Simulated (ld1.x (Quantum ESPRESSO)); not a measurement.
# Pseudopotential generation for Os: PAW, PBEsol

Do these settings give a usable potential? It is generated, then checked for transferability, scattering, ghosts and hardness.

Method: ld1.x (Quantum ESPRESSO) 7.5, PBEsol, scalar-relativistic.

**1. The design**

The settings as typed:

- element: osmium (Os, Z = 76)
- type: PAW
- frozen core: [Kr] 4d10 4f14
- valence charge: 16
- reference configuration: 5s2 5p6 5d6 6s2 6p0
- partial waves: 5s (bound): rcut 1.30, rcutus 1.40 bohr; 6s (bound): rcut 1.30, rcutus 1.40 bohr; 5p (bound): rcut 2.10, rcutus 2.20 bohr; 6p (bound, empty): rcut 2.10, rcutus 2.20 bohr; 5d (bound): rcut 2.25, rcutus 3.38 bohr; 5d channel at 0.2 Ry: rcut 2.25, rcutus 3.38 bohr
- local potential: all-electron potential smoothed inside 2.15 bohr (lloc = -1)
- core correction: Bessel-smoothed model core, default radius (core density twice the valence density)
- augmentation charge: BESSEL, radius 1.50 bohr

**2. Generation**

Input file Os.in:

```
 &input
   title='Os', zed=76., rel=1, dft='PBESOL', iswitch=3,
   config='[Xe] 4f14 5d6 6s2 6p0',
   nld=3, rlderiv=3.65, eminld=-9.0, emaxld=5.0, deld=0.04
 /
 &inputp
   pseudotype=3, lpaw=.true., tm=.true., lloc=-1, rcloc=2.15,
   nlcc=.true., new_core_ps=.true.,
   which_augfun='BESSEL', rmatch_augfun=1.50,
   file_pseudopw='Os.UPF', file_wfcaegen='ae.wfc', file_wfcncgen='nc.wfc', file_beta='beta', file_chi='chi', file_wfcusgen='us.wfc'
 /
6
5S  1  0   2.00   0.00  1.30  1.40  0.0
6S  2  0   2.00   0.00  1.30  1.40  0.0
5P  2  1   6.00   0.00  2.10  2.20  0.0
6P  3  1   0.00   0.00  2.10  2.20  0.0
5D  3  2   6.00   0.00  2.25  3.38  0.0
5D  3  2   0.00   0.20  2.25  3.38  0.0
 &test
   configts(1)='5s2 5p6 5d6 6s2 6p0'
 /
```

Launch:

```sh
ld1.x < Os.in > Os.out
```

The output, Os.out (without the banner and most projector matrices):

```text
     Program LD1 v.7.5
     --------------------------- All-electron run ----------------------------

     Os
     scalar relativistic calculation

     atomic number is 76.00
     dft =PBESOL   lsd =0 sic =0 latt =0  beta=0.20 tr2=1.0E-14
     Exchange-correlation= PBESOL
                           (   1   4  10   8   0   0   0)
     mesh =1275 r(mesh) =  98.91557 a.u. xmin = -7.00 dx = 0.01250
     1 Ry =  13.60569312 eV, c = 137.03599908

     n l     nl                  e(Ry)          e(Ha)          e(eV)
     1 0     1S 1( 2.00)     -5428.1758     -2714.0879    -73854.0935
     2 0     2S 1( 2.00)      -945.3856      -472.6928    -12862.6268
     2 1     2P 1( 6.00)      -823.2099      -411.6050    -11200.3415
     3 0     3S 1( 2.00)      -219.9895      -109.9948     -2993.1102
     3 1     3P 1( 6.00)      -184.1242       -92.0621     -2505.1369
     4 0     4S 1( 2.00)       -46.4009       -23.2004      -631.3158
     4 1     4P 1( 6.00)       -34.6380       -17.3190      -471.2743
     3 2     3D 1(10.00)      -144.0654       -72.0327     -1960.1092
     5 0     5S 1( 2.00)        -6.7323        -3.3662       -91.5981
     5 1     5P 1( 6.00)        -3.7382        -1.8691       -50.8611
     4 2     4D 1(10.00)       -20.0430       -10.0215      -272.6991
     4 3     4F 1(14.00)        -3.8235        -1.9118       -52.0217
     5 2     5D 1( 6.00)        -0.4620        -0.2310        -6.2855
     6 0     6S 1( 2.00)        -0.4548        -0.2274        -6.1873
     6 1     6P 1( 0.00)        -0.0906        -0.0453        -1.2329

     final scf error:  2.9E-16 reached in  29 iterations

     Etot =  -34497.821360 Ry,  -17248.910680 Ha, -469366.770842 eV

     Ekin =   38242.691081 Ry,   19121.345541 Ha,  520318.319048 eV
     Encl =  -85517.352213 Ry,  -42758.676107 Ha,-1163522.850902 eV
     Eh   =   13443.271206 Ry,    6721.635603 Ha,  182905.022594 eV
     Exc  =    -666.431434 Ry,    -333.215717 Ha,   -9067.261582 eV

     normalization and overlap integrals

     s(1S/1S) =  1.000000  <r> =   0.0177  <r2> =    0.0004  r(max) =   0.0110
     s(2S/2S) =  1.000000  <r> =   0.0749  <r2> =    0.0066  r(max) =   0.0636
     s(2P/2P) =  1.000000  <r> =   0.0673  <r2> =    0.0055  r(max) =   0.0520
     s(3S/3S) =  1.000000  <r> =   0.1939  <r2> =    0.0430  r(max) =   0.1794
     s(3P/3P) =  1.000000  <r> =   0.1946  <r2> =    0.0439  r(max) =   0.1772
     s(4S/4S) =  1.000000  <r> =   0.4319  <r2> =    0.2106  r(max) =   0.4042
     s(4P/4P) =  1.000000  <r> =   0.4596  <r2> =    0.2402  r(max) =   0.4250
     s(3D/3D) =  1.000000  <r> =   0.1762  <r2> =    0.0364  r(max) =   0.1450
     s(5S/5S) =  1.000000  <r> =   1.0056  <r2> =    1.1355  r(max) =   0.9110
     s(5P/5P) =  1.000000  <r> =   1.1694  <r2> =    1.5497  r(max) =   1.0323
     s(4D/4D) =  1.000000  <r> =   0.4891  <r2> =    0.2769  r(max) =   0.4357
     s(4F/4F) =  1.000000  <r> =   0.5566  <r2> =    0.3823  r(max) =   0.4042
     s(5D/5D) =  1.000000  <r> =   1.8164  <r2> =    3.9945  r(max) =   1.3590
     s(6S/6S) =  1.000000  <r> =   2.9655  <r2> =   10.0668  r(max) =   2.4763
     s(6P/6P) =  1.000000  <r> =   4.6432  <r2> =   25.6773  r(max) =   3.5140

     ------------------------ End of All-electron run ------------------------

     --------------------- Generating PAW atomic setup --------------------

      Generating local potential from pseudized AE potential:
      Matching radius rcloc =   2.1500

      Local pseudo, rcloc= 2.158 Estimated cut-off energy=     5.40 Ry

      Computing core charge for nlcc:

       r > 0.80 : true rho core
      Core charge pseudized with two Bessel functions
      Integrated core pseudo-charge :  29.81
      Wfc-us  5S rcutus= 1.411  Estimated cut-off energy=    26.83 Ry
      Wfc-us  6S rcutus= 1.411  Estimated cut-off energy=    51.04 Ry
      Wfc-us  5P rcutus= 2.213  Estimated cut-off energy=    18.09 Ry
      Wfc-us  6P rcutus= 2.213  Estimated cut-off energy=    33.82 Ry
      Wfc-us  5D rcutus= 3.385  Estimated cut-off energy=    10.53 Ry
      Wfc-us  5D rcutus= 3.385  Estimated cut-off energy=    18.85 Ry

     Required augmentation: BESSEL   radius:    1.500000
     Suggested rho cutoff for augmentation:  44.01 Ry

     Estimated PAW energy = -822.744188 Ryd

     The PAW screened D coefficients
     2.24679     0.90592     0.00000     0.00000     0.00000     0.00000
     0.90592     0.24737     0.00000     0.00000     0.00000     0.00000
     0.00000     0.00000    -2.72232     0.24300     0.00000     0.00000
     0.00000     0.00000     0.24300    -0.34062     0.00000     0.00000
     0.00000     0.00000     0.00000     0.00000    -0.52427    -0.10546
     0.00000     0.00000     0.00000     0.00000    -0.10546    -1.31437

     The PAW descreened D coefficients (US)
    -0.24395    -0.16776     0.00000     0.00000     0.00000     0.00000
    -0.16776    -0.07829     0.00000     0.00000     0.00000     0.00000
     0.00000     0.00000     3.96873    -1.46501     0.00000     0.00000
     0.00000     0.00000    -1.46501    -2.59453     0.00000     0.00000
     0.00000     0.00000     0.00000     0.00000     8.98424    -1.53226
     0.00000     0.00000     0.00000     0.00000    -1.53226   -13.98027

     ------------------- End of pseudopotential generation -------------------

     [... the all-electron block is printed once more ...]


     Computing logarithmic derivative in   3.67126
     Computing logarithmic derivative in   3.67126
     Computing the partial wave expansion
     R is outside the sphere for l=    0 j= 0.00
     R is outside the sphere for l=    0 j= 0.00
     R is outside the sphere for l=    1 j= 0.00
     R is outside the sphere for l=    1 j= 0.00
     R is outside the sphere for l=    2 j= 0.00
     R is outside the sphere for l=    2 j= 0.00

     ---------------------- Testing the pseudopotential ----------------------

     Os
     scalar relativistic calculation

     atomic number is 76.00   valence charge is 16.00
     dft = SLA  PW   PSX  PSC   lsd =0 sic =0 latt =0  beta=0.20 tr2=1.0E-14
     mesh =1275 r(mesh) =  98.91557 xmin = -7.00 dx = 0.01250

     n l     nl             e AE (Ry)        e PS (Ry)    De AE-PS (Ry)
     1 0     5S   1( 2.00)       -6.73233       -6.73235        0.00002
     2 1     5P   1( 6.00)       -3.73822       -3.73825        0.00002
     3 2     5D   1( 6.00)       -0.46198       -0.46202        0.00005
     2 0     6S   1( 2.00)       -0.45476       -0.45476        0.00001
     3 1     6P   1( 0.00)       -0.09062       -0.09062        0.00000

     eps = 3.2E-15  iter = 16

     Etot =  -34497.821360 Ry,  -17248.910680 Ha, -469366.770842 eV
     Etotps =  -822.744188 Ry,    -411.372094 Ha,  -11194.004934 eV

     Ekin =     327.877779 Ry,     163.938890 Ha,    4461.004446 eV
     Encl =    -633.332272 Ry,    -316.666136 Ha,   -8616.924542 eV
     Ehrt =     149.141912 Ry,      74.570956 Ha,    2029.179087 eV
     Ecxc =    -666.431607 Ry,    -333.215803 Ha,   -9067.263926 eV
     (Ecc =    -119.529957 Ry,     -59.764979 Ha,   -1626.287915 eV)

     ---------------------- End of pseudopotential test ----------------------
```

It took 1.9 s on 1 thread of Neoverse-V1, shared host. This counts the later configuration tests of the new file too.

Partial waves on a coarse radial grid (AE all-electron, PS pseudo):

| r (bohr) | 5s AE | 5s PS |
| --- | --- | --- |
| 0.169 | 0.3790 | 0.5873 |
| 0.338 | -0.6527 | 1.0721 |
| 0.507 | -0.0134 | 1.3805 |
| 0.676 | 0.8179 | 1.4862 |
| 0.845 | 1.1679 | 1.4130 |
| 1.014 | 1.1508 | 1.2207 |
| 1.183 | 0.9687 | 0.9808 |
| 1.352 | 0.7490 | 0.7492 |
| 1.521 | 0.5501 | 0.5501 |
| 1.690 | 0.3911 | 0.3911 |
| 1.859 | 0.2719 | 0.2719 |
| 2.028 | 0.1861 | 0.1861 |
| 2.197 | 0.1261 | 0.1261 |
| 2.366 | 0.0847 | 0.0847 |
| 2.535 | 0.0565 | 0.0565 |
| 2.704 | 0.0375 | 0.0375 |
| 2.873 | 0.0248 | 0.0248 |
| 3.042 | 0.0164 | 0.0164 |
| 3.211 | 0.0108 | 0.0108 |
| 3.380 | 0.0071 | 0.0071 |
| 3.549 | 0.0046 | 0.0046 |
| 3.718 | 0.0030 | 0.0030 |
| 3.887 | 0.0020 | 0.0020 |
| 4.056 | 0.0013 | 0.0013 |
| 4.225 | 0.0008 | 0.0008 |
| 4.394 | 0.0005 | 0.0005 |

**3. Configuration tests**

Input file Os.test.in:

```
 &input
   title='Os', zed=76., rel=1, dft='PBESOL', iswitch=2,
   config='[Xe] 4f14 5d6 6s2 6p0'
 /
 &test
   file_pseudo='Os.UPF', nconf=8,
   configts(1)='5s2 5p6 5d6 6s2 6p0',
   configts(2)='5s2 5p6 5d6 6s1 6p0',
   configts(3)='5s2 5p6 5d6 6s0 6p0',
   configts(4)='5s2 5p6 5d5 6s0 6p0',
   configts(5)='5s2 5p6 5d7 6s0 6p0',
   configts(6)='5s2 5p6 5d6 6s1 6p1',
   configts(7)='5s2 5p6 5d5 6s2 6p0',
   configts(8)='5s2 5p6 5d5 6s2 6p1'
 /
```

Launch:

```sh
ld1.x < Os.test.in > Os.test.out
```

Os.test.out, the pseudopotential blocks:

```text
     ---------------------- Testing the pseudopotential ----------------------

     Os
     scalar relativistic calculation

     atomic number is 76.00   valence charge is 16.00
     dft =SLA  PW   PSX  PSC   lsd =0 sic =0 latt =0  beta=0.20 tr2=1.0E-14
     mesh =1275 r(mesh) =  98.91557 xmin = -7.00 dx = 0.01250

     n l     nl             e AE (Ry)        e PS (Ry)    De AE-PS (Ry)
     1 0     5S   1( 2.00)       -6.73233       -6.73235        0.00002
     2 1     5P   1( 6.00)       -3.73822       -3.73825        0.00002
     3 2     5D   1( 6.00)       -0.46198       -0.46202        0.00005
     2 0     6S   1( 2.00)       -0.45476       -0.45476        0.00001
     3 1     6P   1( 0.00)       -0.09062       -0.09062        0.00000

     eps = 5.0E-15  iter = 16

     Etot =  -34497.821361 Ry,  -17248.910680 Ha, -469366.770844 eV
     Etotps =  -822.744188 Ry,    -411.372094 Ha,  -11194.004936 eV

     Ekin =     327.877779 Ry,     163.938890 Ha,    4461.004443 eV
     Encl =    -633.332272 Ry,    -316.666136 Ha,   -8616.924542 eV
     Ehrt =     149.141912 Ry,      74.570956 Ha,    2029.179089 eV
     Ecxc =    -666.431607 Ry,    -333.215803 Ha,   -9067.263926 eV
     (Ecc =    -119.529957 Ry,     -59.764979 Ha,   -1626.287915 eV)

     ---------------------- End of pseudopotential test ----------------------
```

7 tests gave no usable energy difference (5s2 5p6 5d6 6s1 6p0; 5s2 5p6 5d6 6s0 6p0; 5s2 5p6 5d5 6s0 6p0; 5s2 5p6 5d7 6s0 6p0; others); the test run stopped with "negative rho".

**4. Does it scatter like the atom?**

Taken from the files of the generation run. The phase is arctan(r·u′/u) with u = r·R, unwrapped, with energies in Ry. A pole is an energy at which the radial function vanishes at the test radius. The pseudo phase is shifted by a multiple of π to meet the all-electron one at the reference energy. Levels narrower than the energy grid can be missing from the poles. Left out: d, where the overlap operator is not positive , so their phases aren't trusted. The last column is the largest difference on the grid between −1 and +1 Ry.

| channel | radius (bohr) | reference (Ry) | poles AE | poles PS | window around the reference with phases within 0.05 rad (Ry) | largest difference near zero (rad) |
| --- | --- | --- | --- | --- | --- | --- |
| s | 3.67 | -0.45 | 0.03, 4.05 | 0.03, 3.97 | below 1.7 | 0.001 |
| p | 3.67 | -0.09 | -3.74, 0.92 | -3.74, 0.89, 3.60 | below 1.6 | 0.007 |

Phases (rad) along the scan:

| E (Ry) | p AE | p PS | s AE | s PS |
| --- | --- | --- | --- | --- |
| -9.00 | 1.478 | 1.478 | 1.478 | 1.478 |
| -8.52 | 1.476 | 1.476 | 1.475 | 1.475 |
| -8.04 | 1.473 | 1.473 | 1.472 | 1.472 |
| -7.56 | 1.470 | 1.470 | 1.468 | 1.468 |
| -7.08 | 1.466 | 1.466 | 1.465 | 1.465 |
| -6.60 | 1.462 | 1.462 | 1.461 | 1.461 |
| -6.12 | 1.458 | 1.458 | 1.456 | 1.456 |
| -5.64 | 1.453 | 1.453 | 1.451 | 1.451 |
| -5.16 | 1.447 | 1.447 | 1.445 | 1.445 |
| -4.68 | 1.440 | 1.440 | 1.438 | 1.438 |
| -4.20 | 1.432 | 1.432 | 1.429 | 1.429 |
| -3.72 | -1.699 | -1.699 | 1.418 | 1.418 |
| -3.24 | -1.730 | -1.730 | 1.405 | 1.405 |
| -2.76 | -1.745 | -1.745 | 1.387 | 1.387 |
| -2.28 | -1.766 | -1.766 | 1.362 | 1.362 |
| -1.80 | -1.796 | -1.796 | 1.321 | 1.320 |
| -1.32 | -1.846 | -1.846 | 1.235 | 1.235 |
| -0.84 | -1.950 | -1.950 | 0.893 | 0.893 |
| -0.36 | -2.321 | -2.322 | -1.242 | -1.242 |
| 0.12 | -4.106 | -4.108 | -1.605 | -1.606 |
| 0.60 | -4.609 | -4.614 | -1.737 | -1.738 |
| 1.08 | -4.748 | -4.760 | -1.896 | -1.899 |
| 1.56 | -4.844 | -4.881 | -2.395 | -2.417 |
| 2.04 | -4.971 | -5.180 | -4.013 | -4.044 |
| 2.52 | -5.333 | -7.264 | -4.465 | -4.475 |
| 3.00 | -6.984 | -7.724 | -4.595 | -4.602 |
| 3.48 | -7.577 | -7.836 | -4.661 | -4.667 |
| 3.96 | -7.720 | -7.906 | -4.705 | -4.712 |
| 4.44 | -7.787 | -7.979 | -4.742 | -4.750 |
| 4.92 | -7.829 | -8.105 | -4.778 | -4.792 |

**5. Cutoff and ghost test in a Bessel basis**

A separate test, outside the generator: the pseudo-atom's Hamiltonian at the reference potential is diagonalised in spherical Bessel functions j_l(qr) that vanish at 20 bohr, with q² up to the cutoff.

No cutoffs are read. The overlap operator is not positive in d (lowest eigenvalue -0.677), so the test is not defined there. The ghost test is not conclusive.

**6. What came out**

```
                                                quantity                        value
                                                 cutoffs               not determined
                                            bound ghosts               not determined
                                     configuration tests  no usable energy difference
largest phase difference near zero energy, channels read                    0.007 rad
         lowest eigenvalue of the overlap (Bessel basis)                   -0.677 (d)
```

The overlap operator is not positive definite in d, so a plane-wave run would break down once the basis is large enough. The test run broke off, so later configurations gave nothing; no test gave an energy difference. No cutoffs are read. Ghosts could not be judged. Near zero energy the phases of the channels with partial waves that could be evaluated agree within 0.007 rad. All of this concerns the isolated atom, not yet a solid.
